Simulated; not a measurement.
# In2B: one candidate structure, part 3 of 3

Where does In2B go from the start given, quartz type (P3_121, No. 152)?

DFT PBE, scalar-relativistic, plane waves, PAW. Earlier steps stand in the parts before.

## Step 4: Full relaxation

input.yaml

```yaml
crystal:
  lattice:
    - [6.2446270592, 0.0, 0.0]
    - [-3.1223135296, 5.4080056705, 0.0]
    - [0.0, 0.0, 6.4125797409]
  atoms:
    - { symbol: In, position: [0.4087194733, 0.3817678978, 0.2575104137] }
    - { symbol: In, position: [0.6182321022, 0.0269515754, 0.5908437471] }
    - { symbol: In, position: [0.9730484246, 0.5912805267, 0.9241770804] }
    - { symbol: In, position: [0.3817678978, 0.4087194733, 0.7424895863] }
    - { symbol: In, position: [0.0269515754, 0.6182321022, 0.4091562529] }
    - { symbol: In, position: [0.5912805267, 0.9730484246, 0.0758229196] }
    - { symbol: B, position: [0.3411769461, 0.0, 0.3333333333] }
    - { symbol: B, position: [0.0, 0.3411769461, 0.6666666667] }
    - { symbol: B, position: [0.6588230539, 0.6588230539, 0.0] }
basis:
  ecutwfc: 420
kpoints:
  mp_grid: { grid: [9, 9, 6] }
hamiltonian:
  xc: pbe
scf:
  occupations: { method: gaussian, width: 0.1 }
output:
  forces: true
  stress: true
  eigenvalues: true
relax:
  adjacent_minimum: "off"
  f_tol: 0.01
  max_steps: 80
  cell: { stress_tol: 0.05 }
```

Started as:

```
dft run input.yaml --threads 1 --pin off --max-ram 2560MiB --backend cpu --events-out ev --progress --plain --runs-dir out
```

Output:

```text
Warning: RAYON_NUM_THREADS=1 ignored (pool sized by the plan → 1); use --threads N
Engine: dft, aarch64-unknown-linux-gnu
Pseudopotentials: kind: paw
Pseudopotential: In, paw, valence charge 13, recommended cutoff 420 eV (normal), In.paw
Pseudopotential: B, paw, valence charge 3, recommended cutoff 420 eV (normal), B.paw
Functional definition: PBE
  parameter kappa = 0.804
  parameter beta = 0.06672455060314922
  exchange = pbe_x(kappa = kappa, mu = beta*pi^2/3)
  correlation = pbe_c(beta = beta)
Crystal: 9 atoms, lattice volume = 216.559 Å³
Basis set: ecut = 420 eV, 4197 PW (Γ), exchange–correlation on 90×90×90 points (8 copies of the dense FFT grid, shifted against one another)
Bands: 53, of which v1, the nominal top of the filled ones, is band 44 counted from 1 (43 counted from 0)
Symmetry: 6 space group operations
Space group: P3121 (ITA 152), of the structure as read, at distance tolerance 6.0e-5 Å
k-points: 62 of 486 (time reversal used)
Non-local potential: In, projectors of the file, l = 0: 2, l = 1: 2, l = 2: 2, l = 3: 2
Non-local potential: B, projectors of the file, l = 0: 2, l = 1: 2, l = 2: 1
PAW form: soft (Blöchl's): semilocal exchange-correlation on the pseudo side does not see the compensation charge
PAW one-centre angular grid: In, 590 points (default); XC on 64 Gauss nodes
PAW one-centre angular grid: B, 110 points (default); XC on 64 Gauss nodes
Initial density: superposition of atomic densities (neutral atoms: chi_scale 0, normalization atom), corrected by the library's trained network
Initial wavefunctions: pseudopotential atomic-orbital guess
Functional: x = pbe(κ = 0.804, μ = 0.2195149727645171), c = pbe(β = 0.06672455060314922)
SCF iter   1: F=—  HF=-34047.833971 eV  |F-HF|=—  |Δ(HF+E_count)|=         —  Δρ=1.93e-3  dr2=1.16e-2  ethr=1.77e-3  ⟨swp⟩=7.5  Hψ=13739  notcnv=0  defer=1
preconditioner: auto → LDOS  [metal: Δε(μ)=0.021 eV  Ē_g=13.553 eV  σ=0.100 eV  W_gap=0.12  n_scr=58 (ndim 8)  ℏωp=23.5 eV  f_vac=0.026  D(μ)=3.74/eV (n_scr^D=20)  β→1.0]
SCF iter   2: F=—  HF=-34047.833343 eV  |F-HF|=—  |Δ(HF+E_count)|=   6.28e-4  Δρ=1.28e-3  dr2=4.33e-3  ethr=1.33e-5  ⟨swp⟩=2.0  Hψ=6493  notcnv=0  defer=1
SCF iter   3: F=—  HF=-34047.832103 eV  |F-HF|=—  |Δ(HF+E_count)|=   1.24e-3  Δρ=3.41e-4  dr2=3.74e-4  ethr=4.97e-6  ⟨swp⟩=2.0  Hψ=5808  notcnv=0  defer=1
SCF iter   4: F=—  HF=-34047.832041 eV  |F-HF|=—  |Δ(HF+E_count)|=   6.23e-5  Δρ=7.03e-5  dr2=1.94e-5  ethr=4.30e-7  ⟨swp⟩=2.0  Hψ=5803  notcnv=0  defer=1
SCF iter   5: F=—  HF=-34047.831981 eV  |F-HF|=—  |Δ(HF+E_count)|=   6.02e-5  Δρ=2.57e-5  dr2=1.98e-6  ethr=2.23e-8  ⟨swp⟩=2.1  Hψ=5789  notcnv=0  defer=1
SCF iter   6: F=-34047.831980 eV  HF=-34047.831980 eV  |F-HF|=4.48e-9  |Δ(HF+E_count)|=   3.26e-7  Δρ=6.39e-6  dr2=9.55e-8  ethr=1.15e-10  ⟨swp⟩=8.7  Hψ=16324  notcnv=0
SCF 1 converged in 6 iterations: F = -34047.831980 eV  dr2 = 9.55e-8
relax step   1: F+E_penalty+E_count = -34047.83198032 eV  Δ(F+E_penalty+E_count) = +0.000e0 eV  max|allowed force component| = 2.200e-2 eV/Å  Δτ_max = 0.0000 Å  P = -0.034 GPa  Ω = 216.559 Å³  (6 SCF iters, dr2 threshold 1.00e-7 eV, accepted)
Crystal: 9 atoms, lattice volume = 217.636 Å³
Basis set: ecut = 420 eV, 4227 PW (Γ), exchange–correlation on 90×90×90 points (8 copies of the dense FFT grid, shifted against one another)
Initial density: handed on by an earlier stage of this run
Initial wavefunctions: those handed on with the density
iter 1 solved again at ethr=1.50e-6 eV; its pass at ethr=3.10e-3 eV (dr2=1.30e-3 eV) is discarded
SCF iter   1: F=—  HF=-34047.837696 eV  |F-HF|=—  |Δ(HF+E_count)|=         —  Δρ=8.25e-4  dr2=1.30e-3  ethr=1.50e-6  ⟨swp⟩=2.1  Hψ=18410  notcnv=0
preconditioner: auto → LDOS  [metal: Δε(μ)=0.018 eV  Ē_g=13.545 eV  σ=0.100 eV  W_gap=0.10  n_scr=58 (ndim 8)  ℏωp=23.5 eV  f_vac=0.026  D(μ)=4.08/eV (n_scr^D=20)  β→1.0]
SCF iter   2: F=—  HF=-34047.837580 eV  |F-HF|=—  |Δ(HF+E_count)|=   1.16e-4  Δρ=2.61e-4  dr2=1.58e-4  ethr=1.50e-6  ⟨swp⟩=2.5  Hψ=5929  notcnv=0
SCF iter   3: F=—  HF=-34047.837530 eV  |F-HF|=—  |Δ(HF+E_count)|=   5.08e-5  Δρ=1.49e-4  dr2=6.51e-5  ethr=1.81e-7  ⟨swp⟩=2.0  Hψ=5996  notcnv=0
SCF iter   4: F=—  HF=-34047.837512 eV  |F-HF|=—  |Δ(HF+E_count)|=   1.79e-5  Δρ=5.08e-5  dr2=7.77e-6  ethr=7.48e-8  ⟨swp⟩=2.4  Hψ=5974  notcnv=0
SCF iter   5: F=—  HF=-34047.837510 eV  |F-HF|=—  |Δ(HF+E_count)|=   1.84e-6  Δρ=1.44e-5  dr2=5.63e-7  ethr=8.94e-9  ⟨swp⟩=2.8  Hψ=6015  notcnv=0
SCF iter   6: F=-34047.837510 eV  HF=-34047.837510 eV  |F-HF|=9.94e-9  |Δ(HF+E_count)|=   1.44e-7  Δρ=2.70e-6  dr2=1.89e-8  ethr=5.51e-10  ⟨swp⟩=6.0  Hψ=12158  notcnv=0
SCF 2 converged in 6 iterations: F = -34047.837510 eV  dr2 = 1.89e-8
relax step   2: F+E_penalty+E_count = -34047.83750979 eV  Δ(F+E_penalty+E_count) = -5.529e-3 eV  max|allowed force component| = 1.151e-2 eV/Å  Δτ_max = 0.0121 Å  P = -0.092 GPa  Ω = 217.636 Å³  energy of the carried Pulay correction = -4.376e-4 eV  (6 SCF iters, dr2 threshold 4.79e-7 eV, accepted)
Crystal: 9 atoms, lattice volume = 217.005 Å³
Basis set: ecut = 420 eV, 4203 PW (Γ), exchange–correlation on 90×90×90 points (8 copies of the dense FFT grid, shifted against one another)
iter 1 solved again at ethr=5.17e-7 eV; its pass at ethr=3.10e-3 eV (dr2=4.50e-4 eV) is discarded
SCF iter   1: F=—  HF=-34047.837939 eV  |F-HF|=—  |Δ(HF+E_count)|=         —  Δρ=3.95e-4  dr2=4.69e-4  ethr=5.17e-7  ⟨swp⟩=2.9  Hψ=14887  notcnv=0
preconditioner: auto → LDOS  [metal: Δε(μ)=0.010 eV  Ē_g=13.552 eV  σ=0.100 eV  W_gap=0.06  n_scr=58 (ndim 8)  ℏωp=23.5 eV  f_vac=0.025  D(μ)=4.12/eV (n_scr^D=20)  β→1.0]
SCF iter   2: F=—  HF=-34047.837833 eV  |F-HF|=—  |Δ(HF+E_count)|=   1.05e-4  Δρ=1.48e-4  dr2=5.21e-5  ethr=5.17e-7  ⟨swp⟩=2.0  Hψ=5939  notcnv=0
SCF iter   3: F=—  HF=-34047.837822 eV  |F-HF|=—  |Δ(HF+E_count)|=   1.19e-5  Δρ=6.23e-5  dr2=1.12e-5  ethr=5.99e-8  ⟨swp⟩=2.0  Hψ=5997  notcnv=0
SCF iter   4: F=—  HF=-34047.837763 eV  |F-HF|=—  |Δ(HF+E_count)|=   5.84e-5  Δρ=1.23e-5  dr2=5.25e-7  ethr=1.29e-8  ⟨swp⟩=2.0  Hψ=5922  notcnv=0
SCF iter   5: F=—  HF=-34047.837763 eV  |F-HF|=—  |Δ(HF+E_count)|=   4.28e-8  Δρ=3.78e-6  dr2=4.02e-8  ethr=6.04e-10  ⟨swp⟩=2.4  Hψ=5940  notcnv=0
SCF iter   6: F=-34047.837763 eV  HF=-34047.837763 eV  |F-HF|=6.40e-10  |Δ(HF+E_count)|=   1.03e-8  Δρ=7.61e-7  dr2=1.36e-9  ethr=3.30e-11  ⟨swp⟩=5.2  Hψ=11051  notcnv=0
SCF 3 converged in 6 iterations: F = -34047.837763 eV  dr2 = 1.36e-9
relax step   3: F+E_penalty+E_count = -34047.83776312 eV  Δ(F+E_penalty+E_count) = -2.533e-4 eV  max|allowed force component| = 1.730e-2 eV/Å  Δτ_max = 0.0062 Å  P = +0.061 GPa  Ω = 217.005 Å³  energy of the carried Pulay correction = -1.816e-4 eV  (6 SCF iters, dr2 threshold 2.87e-8 eV, rejected (line search))
Crystal: 9 atoms, lattice volume = 217.287 Å³
iter 1 solved again at ethr=7.38e-8 eV; its pass at ethr=3.10e-3 eV (dr2=6.42e-5 eV) is discarded
SCF iter   1: F=—  HF=-34047.837966 eV  |F-HF|=—  |Δ(HF+E_count)|=         —  Δρ=1.82e-4  dr2=6.50e-5  ethr=7.38e-8  ⟨swp⟩=3.0  Hψ=15217  notcnv=0
preconditioner: auto → LDOS  [metal: Δε(μ)=0.015 eV  Ē_g=13.551 eV  σ=0.100 eV  W_gap=0.09  n_scr=58 (ndim 8)  ℏωp=23.5 eV  f_vac=0.025  D(μ)=4.09/eV (n_scr^D=20)  β→1.0]
SCF iter   2: F=—  HF=-34047.837958 eV  |F-HF|=—  |Δ(HF+E_count)|=   7.61e-6  Δρ=7.78e-5  dr2=1.39e-5  ethr=7.38e-8  ⟨swp⟩=2.0  Hψ=5997  notcnv=0
SCF iter   3: F=—  HF=-34047.837948 eV  |F-HF|=—  |Δ(HF+E_count)|=   1.01e-5  Δρ=2.60e-5  dr2=1.91e-6  ethr=1.60e-8  ⟨swp⟩=2.0  Hψ=5996  notcnv=0
SCF iter   4: F=—  HF=-34047.837891 eV  |F-HF|=—  |Δ(HF+E_count)|=   5.73e-5  Δρ=5.00e-6  dr2=7.97e-8  ethr=2.19e-9  ⟨swp⟩=2.0  Hψ=5906  notcnv=0
SCF iter   5: F=—  HF=-34047.837891 eV  |F-HF|=—  |Δ(HF+E_count)|=   5.89e-9  Δρ=1.80e-6  dr2=8.60e-9  ethr=9.16e-11  ⟨swp⟩=2.1  Hψ=6009  notcnv=0
SCF iter   6: F=—  HF=-34047.837891 eV  |F-HF|=—  |Δ(HF+E_count)|=   2.12e-9  Δρ=3.31e-7  dr2=2.95e-10  ethr=9.88e-12  ⟨swp⟩=2.0  Hψ=5977  notcnv=0
SCF iter   7: F=-34047.837891 eV  HF=-34047.837891 eV  |F-HF|=2.18e-11  |Δ(HF+E_count)|=  1.67e-10  Δρ=1.03e-7  dr2=2.50e-11  ethr=1.00e-12  ⟨swp⟩=5.6  Hψ=11050  notcnv=0
SCF 4 converged in 7 iterations: F = -34047.837891 eV  dr2 = 2.50e-11
relax step   4: F+E_penalty+E_count = -34047.83789060 eV  Δ(F+E_penalty+E_count) = -3.808e-4 eV  max|allowed force component| = 2.155e-3 eV/Å  Δτ_max = 0.0029 Å  P = -0.002 GPa  Ω = 217.287 Å³  energy of the carried Pulay correction = -2.962e-4 eV  (7 SCF iters, accepted)
Initial wavefunctions: pseudopotential atomic-orbital guess (no wavefunctions were taken with the density)
iter 1 solved again at ethr=2.28e-8 eV; its pass at ethr=3.10e-3 eV (dr2=1.98e-5 eV) is discarded
SCF iter   1: F=—  HF=-34047.838163 eV  |F-HF|=—  |Δ(HF+E_count)|=         —  Δρ=2.21e-5  dr2=1.42e-7  ethr=2.28e-8  ⟨swp⟩=3.5  Hψ=23551  notcnv=0
preconditioner: auto → LDOS  [metal: Δε(μ)=0.015 eV  Ē_g=13.550 eV  σ=0.100 eV  W_gap=0.09  n_scr=58 (ndim 8)  ℏωp=23.5 eV  f_vac=0.025  D(μ)=4.09/eV (n_scr^D=20)  β→1.0]
SCF iter   2: F=—  HF=-34047.838196 eV  |F-HF|=—  |Δ(HF+E_count)|=   3.31e-5  Δρ=2.80e-6  dr2=1.21e-8  ethr=1.64e-10  ⟨swp⟩=2.0  Hψ=6004  notcnv=0
SCF iter   3: F=—  HF=-34047.838196 eV  |F-HF|=—  |Δ(HF+E_count)|=   2.18e-9  Δρ=1.53e-6  dr2=4.03e-9  ethr=1.39e-11  ⟨swp⟩=2.0  Hψ=5997  notcnv=0
SCF iter   4: F=—  HF=-34047.838196 eV  |F-HF|=—  |Δ(HF+E_count)|=   1.66e-9  Δρ=3.74e-7  dr2=2.36e-10  ethr=4.64e-12  ⟨swp⟩=2.0  Hψ=5388  notcnv=0
SCF iter   5: F=-34047.838196 eV  HF=-34047.838196 eV  |F-HF|=2.91e-11  |Δ(HF+E_count)|=  9.46e-11  Δρ=7.98e-8  dr2=1.36e-11  ethr=1.00e-12  ⟨swp⟩=6.3  Hψ=12001  notcnv=0
SCF 5 converged in 5 iterations: F = -34047.838196 eV  dr2 = 1.36e-11
relax step   5: F+E_penalty+E_count = -34047.83819616 eV  Δ(F+E_penalty+E_count) = -3.056e-4 eV  max|allowed force component| = 2.233e-3 eV/Å  Δτ_max = 0.0000 Å  P = -0.002 GPa  Ω = 217.287 Å³  stress off target by 2.61e-3 GPa  SCF on the basis re-selected at this cell (its energy is not comparable with the rows above)  (5 SCF iters)
basis re-selected at this cell: Δ(F+E_penalty+E_count) = -3.056e-4 eV, ΔP = +0.001 GPa vs the last step (what re-selecting the basis moved, of the pressure what is left beyond the Pulay correction that the steps carried, after the strain that the cell walked since its last selection, with what the two solves' SCF thresholds leave and, on support functions, any second-order correction that the steps lacked; it is no measure of the basis error at this ecutwfc). This SCF's stress stands 2.61e-3 GPa from its target on what of the cell is left free (relax.cell.stress_tol is 5.00e-2 GPa) and its largest allowed force component is 2.23e-3 eV/Å (relax.f_tol is 1.00e-2 eV/Å): within both
SCF converged after 5 iterations
Free energy (F): -34047.838196 eV
Harris-Foulkes:  -34047.838196 eV  (|F-HF|=2.91e-11)
Internal energy: -34047.817756 eV  (E = F + TS)
E sigma→0 (E₀):  -34047.827976 eV
Entropy (-TS):   -0.020440 eV (-2.271 meV/atom)
Fermi energy:    7.476860 eV
--- Per-component energies (eV) ---
  E_band       = -323.147425
  E_kinetic    = 1580.581058
  E_local      = -7847.024598  (includes V_loc(G=0)·N_el)
  E_nonlocal   = 2235.690256
  E_hartree    = 3111.724350
  E_xc         = -1383.136120
  E_vxc        = -702.832756  (∫ρ·V_xc dr)
  E_paw        = -25155.347572  (= ΣΔE_a)
  E_vpaw       = -1813.010495  (= ΣTr[D̂ρ^β])
  E_aug_tail   = 0.000148  (compensation charges beyond the density's cutoff)
  E_ewald      = -6590.305277
  E_smearing   = -0.020440  (= −TS)
  E_closure    = 0.000000  (closes the sum)
  Σ components = -34047.838196   (vs F -34047.838196, Δ=0.00e0)
--- Forces (eV/Å), atoms counted from 1 ---
  atom   1  In    -0.00076740    -0.00001038    -0.00076474
  atom   2  In     0.00039268    -0.00065940    -0.00076474
  atom   3  In     0.00037471     0.00066977    -0.00076474
  atom   4  In     0.00037471    -0.00066977     0.00076474
  atom   5  In    -0.00076740     0.00001038     0.00076474
  atom   6  In     0.00039268     0.00065940     0.00076474
  atom   7  B      0.00223288    -0.00000000     0.00000000
  atom   8  B     -0.00111644     0.00193373    -0.00000000
  atom   9  B     -0.00111644    -0.00193373     0.00000000
  max |Σ_I F_I| component: 1.01e-16 eV/Å
--- Stress (GPa, compression-positive) ---
       -0.002613       0.000000       0.000000
        0.000000      -0.002613      -0.000000
        0.000000      -0.000000      -0.000140
  P = ⅓ Tr σ = -0.0018 GPa (-0.018 kbar)
--- Band table (eV; the first three rows and the last of 62) ---
  k-point 0: bands = ["-7.1937", "-7.1937", "-7.1603", "-7.1322", "-7.1310", "-7.1310", "-7.0656", "-7.0656", "-7.0383", "-7.0081", "-7.0081", "-6.9646", "-6.9501", "-6.9501", "-6.9196", "-6.9196", "-6.9081", "-6.9038", "-6.8874", "-6.8749", "-6.8749", "-6.8663", "-6.8663", "-6.8462", "-6.8308", "-6.8195", "-6.8195", "-6.7587", "-6.7587", "-6.7191", "-2.2063", "0.4772", "0.4772", "2.4750", "2.4750", "3.2751", "3.5653", "3.5653", "5.5276", "5.8966", "5.8966", "5.9741", "6.1379", "7.1346", "7.7316", "7.7316", "8.0289", "8.0289", "8.7165", "10.5067", "10.5067", "12.9233", "12.9233"]
  k-point 1: bands = ["-7.1787", "-7.1724", "-7.1515", "-7.1281", "-7.1146", "-7.1100", "-7.0651", "-7.0574", "-7.0294", "-7.0066", "-7.0022", "-6.9619", "-6.9564", "-6.9513", "-6.9348", "-6.9312", "-6.9074", "-6.9040", "-6.8938", "-6.8899", "-6.8762", "-6.8619", "-6.8566", "-6.8541", "-6.8368", "-6.8250", "-6.8226", "-6.7756", "-6.7750", "-6.7390", "-2.1187", "-0.1789", "0.9891", "2.4593", "2.6268", "3.2829", "3.6013", "3.6279", "5.0161", "5.4240", "5.5904", "6.1420", "6.9571", "7.1800", "7.2781", "7.6619", "8.3635", "8.8448", "9.2111", "10.2541", "10.6539", "12.2623", "12.5794"]
  k-point 2: bands = ["-7.1340", "-7.1323", "-7.1309", "-7.1084", "-7.0719", "-7.0715", "-7.0611", "-7.0349", "-7.0126", "-7.0105", "-6.9989", "-6.9669", "-6.9635", "-6.9574", "-6.9490", "-6.9371", "-6.9194", "-6.9170", "-6.9097", "-6.8983", "-6.8880", "-6.8696", "-6.8635", "-6.8474", "-6.8471", "-6.8371", "-6.8340", "-6.8144", "-6.8057", "-6.7851", "-1.8568", "-0.8496", "1.3109", "2.6215", "2.8052", "3.2003", "3.5083", "3.8065", "4.4593", "5.3051", "5.3378", "5.7183", "7.0853", "7.3458", "7.6231", "8.2481", "9.1465", "9.4226", "9.8499", "10.2462", "10.3822", "12.0470", "12.0843"]
  k-point 61: bands = ["-7.1544", "-7.1345", "-7.1345", "-7.0567", "-7.0567", "-7.0504", "-7.0392", "-7.0392", "-7.0226", "-7.0035", "-7.0026", "-7.0026", "-6.9737", "-6.9573", "-6.9573", "-6.9340", "-6.9340", "-6.9196", "-6.9056", "-6.9056", "-6.8738", "-6.8674", "-6.8674", "-6.8421", "-6.8263", "-6.8263", "-6.8220", "-6.8220", "-6.8160", "-6.8154", "-0.7439", "-0.4374", "-0.4374", "1.0155", "1.8941", "1.8941", "5.0337", "5.0337", "5.6750", "5.8361", "5.9398", "5.9398", "8.1929", "8.1929", "8.5348", "8.8143", "8.8143", "8.9677", "9.9360", "9.9360", "10.9217", "11.5701", "11.6052"]
--- Relaxed structure (4 steps of the walk, 3 accepted, 1 SCFs on fresh bases) ---
  F+E_penalty+E_count = -34047.83819616 eV   max|allowed force component| = 2.233e-3 eV/Å   (the final SCF, on the basis selected at the relaxed cell)
  cell:  # Å, volume = 217.2871 Å³
    - [6.214692157518848, 0.0, 0.0]
    - [-3.107346078759424, 5.382081285111245, -9.250194772492811e-34]
    - [0.0, -1.0968481767953302e-33, 6.496271114206812]
  atoms:
    - { symbol: In, position: [0.41068154599866796, 0.38270637124896784, 0.25707616165884084] }
    - { symbol: In, position: [0.6172936287510321, 0.027975174749700165, 0.5904094949921741] }
    - { symbol: In, position: [0.9720248252502999, 0.5893184540013319, 0.9237428283255077] }
    - { symbol: In, position: [0.38270637124896784, 0.410681545998668, 0.742923838341159] }
    - { symbol: In, position: [0.027975174749700127, 0.6172936287510321, 0.40959050500782584] }
    - { symbol: In, position: [0.589318454001332, 0.9720248252502998, 0.07625717167449249] }
    - { symbol: B, position: [0.34232336637002847, 5.346158952985911e-20, 0.3333333333333333] }
    - { symbol: B, position: [2.7755575615628914e-17, 0.3423233663700285, 0.6666666666666666] }
    - { symbol: B, position: [0.6576766336299713, 0.6576766336299713, 6.011529233919828e-20] }
```

Wall time 6.2 min (1 thread of an Arm CPU, shared host); peak memory 0.77 GiB.

The steps of the relaxation:

| step | E - E(step 1) (eV/cell) | largest force component (eV/Å) | pressure (GPa) | volume (Å³) |
| --- | --- | --- | --- | --- |
| 1 | 0.0000 | 0.0220 | -0.03 | 216.56 |
| 2 | -0.0055 | 0.0115 | -0.09 | 217.64 |
| 3 | -0.0058 | 0.0173 | 0.06 | 217.01 |
| 4 | -0.0059 | 0.0022 | 0.00 | 217.29 |
| 5 | -0.0062 | 0.0022 | 0.00 | 217.29 |

Step 1 is the start. Step 5 repeats the geometry before it on a plane-wave basis chosen anew for that cell, so its energy need not be comparable with the rows above. Step 3 was tried and not accepted.

|  | before | after | change |
| --- | --- | --- | --- |
| a (Å) | 6.245 | 6.215 | -0.5 % |
| b (Å) | 6.245 | 6.215 | -0.5 % |
| c (Å) | 6.413 | 6.496 | +1.3 % |
| volume (Å³/atom) | 24.06 | 24.14 | +0.3 % |
| shortest distance (Å) | 2.257 | 2.252 | -0.2 % |
| space group (0.01 Å) | P3_121 | P3_121 | same |

Forces and stress were held to the start's 6 operations: a distortion of lower symmetry was not tested.

## Step 5: Variant: ecutrho_ratio 9, occupations.method tetrahedron, width left out

input.yaml

```yaml
crystal:
  lattice:
    - [6.2146921575, 0.0, 0.0]
    - [-3.1073460788, 5.3820812851, 0.0]
    - [0.0, 0.0, 6.4962711142]
  atoms:
    - { symbol: In, position: [0.410681546, 0.3827063712, 0.2570761617] }
    - { symbol: In, position: [0.6172936288, 0.0279751747, 0.590409495] }
    - { symbol: In, position: [0.9720248253, 0.589318454, 0.9237428283] }
    - { symbol: In, position: [0.3827063712, 0.410681546, 0.7429238383] }
    - { symbol: In, position: [0.0279751747, 0.6172936288, 0.409590505] }
    - { symbol: In, position: [0.589318454, 0.9720248253, 0.0762571717] }
    - { symbol: B, position: [0.3423233664, 0.0, 0.3333333333] }
    - { symbol: B, position: [0.0, 0.3423233664, 0.6666666667] }
    - { symbol: B, position: [0.6576766336, 0.6576766336, 0.0] }
basis:
  ecutwfc: 420
  ecutrho_ratio: 9
kpoints:
  mp_grid: { grid: [9, 9, 6] }
hamiltonian:
  xc: pbe
scf:
  occupations: { method: tetrahedron }
output:
  forces: true
  eigenvalues: true
  stress: true
```

Started as:

```
dft run input.yaml --threads 1 --pin off --max-ram 2560MiB --backend cpu --events-out ev --progress --plain --runs-dir out
```

Output (excerpt; [...] marks lines left out):

```text
Warning: output.forces, output.stress, relax.cell or npt_langevin: where a Kohn–Sham band that disperses or a degenerate level is filled in part under the method tetrahedron, the forces or the stress that this run publishes need not agree with its energy (scf.occupations.method in the [...]
Warning: RAYON_NUM_THREADS=1 ignored (pool sized by the plan → 1); use --threads N
[...]
[... 3 set-up lines as earlier in the session ...]
[...]
  atom   2  In     0.00083666    -0.00061763     0.00482852
  atom   3  In     0.00011655     0.00103338     0.00482852
  atom   4  In     0.00011655    -0.00103338    -0.00482852
  atom   5  In    -0.00095321     0.00041575    -0.00482852
  atom   6  In     0.00083666     0.00061763    -0.00482852
  atom   7  B      0.00362350     0.00000000    -0.00000000
  atom   8  B     -0.00181175     0.00313804    -0.00000000
[...]
--- Stress (GPa, compression-positive) ---
       -0.095633       0.000000      -0.000000
        0.000000      -0.095633      -0.000000
       -0.000000      -0.000000       0.155677
  P = ⅓ Tr σ = -0.0119 GPa (-0.119 kbar)
--- Band table (eV; the first three rows and the last of 62) ---
[...]
```

It took 63 s on 1 thread of an Arm CPU, shared host; peak memory 0.87 GiB.

| run | ending | energy change | pressure (GPa) | gap (eV) | force (eV/Å) | cycles | time |
| --- | --- | --- | --- | --- | --- | --- | --- |
| step 4 | converged | 0 | 0.0 | 0.00 | 0.00 | - | 6.2 min |
| variant | converged | -0.8 meV/atom (σ→0) | 0.0 | 0.00 | 0.00 | 8 | 63 s |

Changing the numerical grids and smearing moves the energy by -0.8 meV/atom (σ→0 values).

## Step 6: Results

What follows sums up all 3 parts. Changes of volume or cell count from the first structure of part 1.

Formation energies count from the elements, computed with the same settings in runs not shown here.

```
                          quantity                                                                       value
                              cell  a = 6.215 Å, b = 6.215 Å, c = 6.496 Å, α = 90.00°, β = 90.00°, γ = 120.00°
                       space group                                                            P3_121 (No. 152)
                            volume                                                               24.14 Å³/atom
                   gap on the mesh                                                                none (metal)
formation energy from the elements                                                              +0.776 eV/atom
```

In words: The space group stayed P3_121, and from the first guess the volume went from 22.82 to 24.14 Å³/atom. The formation energy of +0.78 eV/atom is positive, so the elements lie lower than this structure; another structure of the compound can lie lower.
